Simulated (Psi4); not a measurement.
**C2H3In (InH2(CCH)) at HF/LANL2DZ (density fitting, core potential, Cartesian functions)**

Aim: the electrostatic solvation energy at fixed shape (C-PCM, acetonitrile) of C2H3In (InH2(CCH)) at HF/LANL2DZ (density fitting, core potential, Cartesian functions), from 2 runs. 

The results are computed with Psi4 1.11.

3 further runs of the same task are left out: 2 that didn't finish, 1 set aside as unsound or not needed.

## (1) Starting point

C2H3In has 6 atoms, charge 0, and is taken as a singlet. As SMILES, `[H][In]([H])[C]#C`. Geometry: a GFN2-xTB relaxation, a rough one for these elements and not checked as a minimum.

Bond lengths: In1–C4 2.134 Å, C4–C5 1.206 Å, In1–H2 1.721 Å, In1–H3 1.722 Å, C5–H6 1.057 Å. Angles: In1–C4–C5 179.3°, H2–In1–C4 120.3°, H3–In1–C4 120.4°, C4–C5–H6 179.6°, H2–In1–H3 119.3°.

## (2) The energy at HF/LANL2DZ (density fitting, core potential, Cartesian functions)

File job.json:

```json
{
  "schema_name": "qcschema_input",
  "schema_version": 1,
  "molecule": {
    "schema_name": "qcschema_molecule",
    "schema_version": 2,
    "symbols": ["In", "H", "H", "C", "C", "H"],
    "geometry": [1.28047842, 2.21800935, 0.00531013, 4.53137427, 2.2238864, 0.0565595, -0.3153575, 5.05169147, -0.08059682, -0.74869059, -1.26687239, 0.01387059, -1.87532641, -3.24832582, 0.00742662, -2.87249709, -4.97838899, -0.00255113],
    "molecular_charge": 0,
    "molecular_multiplicity": 1,
    "fix_symmetry": "c1"
  },
  "driver": "energy",
  "model": {
    "method": "hf",
    "basis": "LANL2DZ"
  },
  "keywords": {
    "reference": "rhf"
  }
}
```

On the command line:

```bash
$ psi4 --qcschema job.json -n 1 --memory 1600MB
```

stdout:

```text
[...]
    !!!  WARNING: ECP capability is in beta. Please check occupations closely.  !!!
[...]
  Running in c1 symmetry.
[...]
  Nuclear repulsion =   33.412168321014335
[...]
  Multiplicity = 1
[...]
  Nalpha       = 9
  Nbeta        = 9
[...]
    Number of basis functions: 32
[...]
   @DF-RHF iter   1:   -79.10354683989866   -1.15199e+00   7.85085e-03 DIIS/ADIIS
[...]
   @DF-RHF iter   9:   -79.15662057288884   -4.57931e-09   1.84816e-07 DIIS
[...]
    Orbital Energies [Eh]
    ---------------------
    Doubly Occupied:
       1A    -11.239191     2A    -11.224984     3A     -1.017663
       4A     -0.723946     5A     -0.589286     6A     -0.470460
       7A     -0.426155     8A     -0.396157     9A     -0.386877
[...]
  @DF-RHF Final Energy:   -79.15662057288884
   => Energetics <=
    Nuclear Repulsion Energy =             33.4121683210143345
    One-Electron Energy =                -172.1881437306122393
    Two-Electron Energy =                  59.6193548367090429
    Total Energy =                        -79.1566205728888406
[...]
 Multipole Moments:
 ------------------------------------------------------------------------------------
     Multipole            Electronic (a.u.)      Nuclear  (a.u.)        Total (a.u.)
 ------------------------------------------------------------------------------------
 L = 1.  Multiply by 2.5417464519 to convert [e a0] to [Debye]
 Dipole X            :         25.4368051          -25.3974409            0.0393642
 Dipole Y            :         43.9454890          -43.8843538            0.0611352
 Dipole Z            :         -0.0049678            0.0107282            0.0057605
 Magnitude           :                                                    0.0729399
[...]
```

The result, in JSON:

```text
{
 "driver": "energy",
 "model": {
  "method": "hf",
  "basis": "LANL2DZ"
 },
 "success": true,
 "return_result": -79.15662057288884,
 "properties": {
  "calcinfo_nbasis": 32,
  "calcinfo_nmo": 32,
  "calcinfo_nalpha": 9,
  "calcinfo_nbeta": 9,
  "calcinfo_natom": 6,
  "nuclear_repulsion_energy": 33.412168321014335,
  "return_energy": -79.15662057288884,
  "scf_one_electron_energy": -172.18814373061224,
  "scf_two_electron_energy": 59.61935483670904,
  "scf_dipole_moment": [0.03936418272521891, 0.06113517092605747, 0.005760452133372212],
  "scf_total_energy": -79.15662057288884,
  "scf_iterations": 9
 }
}
```

It took 2.1 s on 1 thread of Intel Xeon 6975P-C (Granite Rapids), shared host; peak memory 0.2 GiB.

## (3) The energy at HF/LANL2DZ (density fitting, core potential, Cartesian functions, C-PCM acetonitrile)

File c2h3in.dat:

```
memory 1.6 GB

molecule {
  0 1
  In
  H 1 1.720517
  H 1 1.721561 2 119.29534
  C 1 2.133969 2 120.30841 3 179.44055
  C 4 1.206188 2 153.09105 1 179.34808
  H 5 1.056708 2 160.46037 1 179.08448
  symmetry c1
}

set globals {
  basis LANL2DZ
  pcm   true
}

pcm = {
  Units = Angstrom
  Medium {
    SolverType = CPCM
    Solvent = Acetonitrile
  }
  Cavity {
    Type = GePol
    RadiiSet = UFF
    Scaling = False
    Area = 0.4
    Mode = Implicit
  }
}

result, w = energy("scf", return_wfn=True)
```

On the command line:

```bash
$ psi4 -i c2h3in.dat -o c2h3in.out -n 1
```

c2h3in.out:

```text
[...]
    !!!  WARNING: ECP capability is in beta. Please check occupations closely.  !!!
[...]
  Running in c1 symmetry.
[...]
  Nuclear repulsion =   33.412174791076531
[...]
  Multiplicity = 1
[...]
  Nalpha       = 9
  Nbeta        = 9
[...]
    Number of basis functions: 32
[...]
   @DF-RHF iter   1:   -79.12227318128056   -1.17026e+00   7.51269e-03 DIIS/ADIIS
[...]
   @DF-RHF iter   9:   -79.17281393125751   -1.11038e-08   3.14742e-07 DIIS
[...]
    Orbital Energies [Eh]
    ---------------------
    Doubly Occupied:
       1A    -11.240914     2A    -11.229178     3A     -1.025486
       4A     -0.723886     5A     -0.582562     6A     -0.465945
       7A     -0.423700     8A     -0.404051     9A     -0.391434
[...]
  @DF-RHF Final Energy:   -79.17281393125751
   => Energetics <=
    Nuclear Repulsion Energy =             33.4121747910765308
    One-Electron Energy =                -172.2231019409242663
    Two-Electron Energy =                  59.6557864074834185
    PCM Polarization Energy =              -0.0176731888931827
    Total Energy =                        -79.1728139312575081
[...]
 Multipole Moments:
 ------------------------------------------------------------------------------------
     Multipole            Electronic (a.u.)      Nuclear  (a.u.)        Total (a.u.)
 ------------------------------------------------------------------------------------
 L = 1.  Multiply by 2.5417464519 to convert [e a0] to [Debye]
 Dipole X            :         -0.5364668            0.5275613           -0.0089055
 Dipole Y            :         43.9452147          -43.8371292            0.1080855
 Dipole Z            :         25.5408645          -25.4733950            0.0674694
 Magnitude           :                                                    0.1277259
[...]
```

Run time: 2.4 s. Hardware: 1 thread of Intel Xeon 6975P-C (Granite Rapids), shared host; peak memory 0.2 GiB.

## (4) Results

At HF/LANL2DZ (density fitting, core potential, Cartesian functions):

| quantity | value |
| --- | --- |
| gas phase: total energy | -79.15662 Eh |
| gas phase: dipole moment | 0.19 D |
| gas phase: HOMO energy | -10.53 eV |
| gas phase: LUMO energy | 0.52 eV |
| gas phase: HOMO–LUMO gap | 11.05 eV |
| C-PCM, acetonitrile: total energy | -79.17281 Eh |
| C-PCM, acetonitrile: dipole moment | 0.32 D |
| C-PCM, acetonitrile: HOMO energy | -10.65 eV |
| C-PCM, acetonitrile: LUMO energy | 1.22 eV |
| C-PCM, acetonitrile: HOMO–LUMO gap | 11.87 eV |
| C-PCM, acetonitrile: solvent term in the energy | -46.4 kJ/mol |
| energy change from gas to solvent at fixed shape | -0.441 eV |

In words: The solvent model (C-PCM, acetonitrile) lowers the energy by 0.44 eV (−10.2 kcal/mol) at the same shape. It holds the electrostatic part alone, without cavity or dispersion terms.
